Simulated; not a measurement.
# r2SCAN/def2-TZVP run of GeH3Cl (chlorogermane)

What is the electronic atomisation energy of GeH3Cl (chlorogermane) at r2SCAN/def2-TZVP? 

The results are computed with an electronic-structure code.

46 further runs of the same task are left out: 6 that didn't finish, 40 set aside as unsound or not needed.

## Step 1: The molecule

The species is GeH3Cl (5 atoms), meant as a singlet with charge 0. As SMILES, `[Cl][GeH3]`. The shape is that of a PBE0-D4/def2-TZVP optimisation.

Bond lengths: Cl1–Ge2 2.155 Å, Ge2–H3 1.532 Å, Ge2–H4 1.532 Å, Ge2–H5 1.532 Å. Angles: Cl1–Ge2–H3 107.1°, Cl1–Ge2–H4 107.1°, Cl1–Ge2–H5 107.1°, H3–Ge2–H4 111.7°, H3–Ge2–H5 111.7°, H4–Ge2–H5 111.7°.

## Step 2: A single-point energy at r2SCAN/def2-TZVP

job.yaml

```yaml
crystal:
  periodic: [false, false, false]
  atoms:
    - {symbol: Cl, position_ang: [-1.875800, -0.025100, 0.641300]}
    - {symbol: Ge, position_ang: [0.161800, -0.013900, -0.060600]}
    - {symbol: H, position_ang: [0.160400, 0.656200, -1.438100]}
    - {symbol: H, position_ang: [0.619000, -1.473700, -0.140600]}
    - {symbol: H, position_ang: [0.984500, 0.782900, 0.956700]}
basis:
  gaussian:
    orbitals: def2-TZVP
hamiltonian:
  xc: {name: r2SCAN}
output: {orbitals: {seedname: orbitals}}
accuracy: high
total_charge: 0
```

The run is started by

```sh
dft run job.yaml --threads 1 --pin off --max-ram 3480MiB --events-out events.jsonl --progress --plain --runs-dir runs
```

Output:

```text
Warning: RAYON_NUM_THREADS=1 ignored (pool sized by the plan → 1); use --threads N
Functional definition: r2SCAN
  name "r2SCAN"
  parameter k0 = 0.174
  parameter k1 = 0.065
  parameter a1 = 4.9479
  exchange = r2scan_x(k0 = k0, k1 = k1, a1 = a1)
  correlation = r2scan_c
1678 factors; integrals over basis functions are off by at most 4.4e-9 eV
mean field evaluation 1: about -69089.3658 eV, gradient 2.1e1 eV
mean field evaluation 2: about -69089.4433 eV, gradient 2.4e1 eV
mean field evaluation 4: about -69089.9245 eV, gradient 1.0e0 eV
mean field evaluation 8: about -69089.9272 eV, gradient 5.2e-3 eV
mean field evaluation 16: about -69089.9272 eV, gradient 1.6e-6 eV
mean field -69089.92716445 eV, -2539.0079924589 hartree, gradient 1.8e-8 eV, S^2 0.000000; 0 other end points of the search recorded, 0 dependent functions left out
reference -69089.92716512 eV, -2539.0079924836 hartree; 26, 26 occupied and 77, 77 virtual orbitals, 1678 factors
Total energy: -69089.92716512 eV, -2539.0079924836 hartree
```

It took 12 s on 1 thread of Arm Neoverse V1, shared host; peak memory 0.25 GiB.

## Step 3: The Cl atom at the same level

molecule.yaml

```yaml
crystal:
  periodic: [false, false, false]
  atoms:
    - {symbol: Cl, position_ang: [0.000000, 0.000000, 0.000000]}
basis:
  gaussian:
    orbitals: def2-TZVP
magnetization:
  spin_polarized: true
  initial_magnetization: 1
hamiltonian:
  xc: r2scan
accuracy: high
```

Run the same way, it converges to -460.11688 Eh (log not shown).

## Step 4: The Ge atom

run.yaml

```yaml
crystal:
  periodic: [false, false, false]
  atoms:
    - {symbol: Ge, position_ang: [0.000000, 0.000000, 0.000000]}
basis:
  gaussian:
    orbitals: def2-TZVP
magnetization:
  spin_polarized: true
  initial_magnetization: 2
hamiltonian:
  xc: r2scan
accuracy: high
```

Run the same way, it converges to -2076.90335 Eh (log not shown).

## Step 5: The H atom at the same level

molecule.yaml

```yaml
crystal:
  periodic: [false, false, false]
  atoms:
    - {symbol: H, position_ang: [0.000000, 0.000000, 0.000000]}
basis:
  gaussian: {orbitals: def2-TZVP}
magnetization: {spin_polarized: true, initial_magnetization: 1}
accuracy: high
hamiltonian: {xc: {name: r2SCAN}}
```

The run is started by

```sh
dft run molecule.yaml --threads 1 --pin off --max-ram 3480MiB --events-out events.jsonl --progress --plain --runs-dir runs
```

Output:

```text
Warning: RAYON_NUM_THREADS=1 ignored (pool sized by the plan → 1); use --threads N
[... 7 set-up lines as earlier in the session ...]
21 factors; integrals over basis functions are off by at most 4.9e-8 eV
mean field evaluation 1: about -13.6045 eV, gradient 1.6e-1 eV
mean field evaluation 2: about -13.6035 eV, gradient 1.5e-1 eV
mean field evaluation 4: about -13.6037 eV, gradient 3.7e-3 eV
mean field evaluation 8: about -13.6037 eV, gradient 1.0e-8 eV
mean field -13.60369385 eV, -0.4999265281 hartree, gradient 5.5e-10 eV, S^2 0.750000; 0 other end points of the search recorded, 0 dependent functions left out
reference -13.60369505 eV, -0.4999265723 hartree; 1, 0 occupied and 5, 6 virtual orbitals, 21 factors
Total energy: -13.60369505 eV, -0.4999265723 hartree
```

Wall time 0.46 s (1 thread of Arm Neoverse V1, shared host).

## Step 6: What came out

At r2SCAN/def2-TZVP:

| quantity | value |
| --- | --- |
| molecule: total energy | -2539.00799 Eh |
| molecule: HOMO energy | -7.75 eV |
| molecule: LUMO energy | -0.86 eV |
| molecule: HOMO–LUMO gap | 6.89 eV |
| Cl atom: total energy | -460.11688 Eh |
| Cl atom: ⟨S²⟩ | 0.756 |
| Ge atom: total energy | -2076.90335 Eh |
| Ge atom: ⟨S²⟩ | 2.005 |
| H atom: total energy | -0.49993 Eh |
| H atom: ⟨S²⟩ | 0.750 |
| electronic atomisation energy | 13.279 eV |

What this shows: Taking the molecule apart into free atoms costs 13.28 eV (306 kcal/mol), before zero-point energy and without spin-orbit coupling.
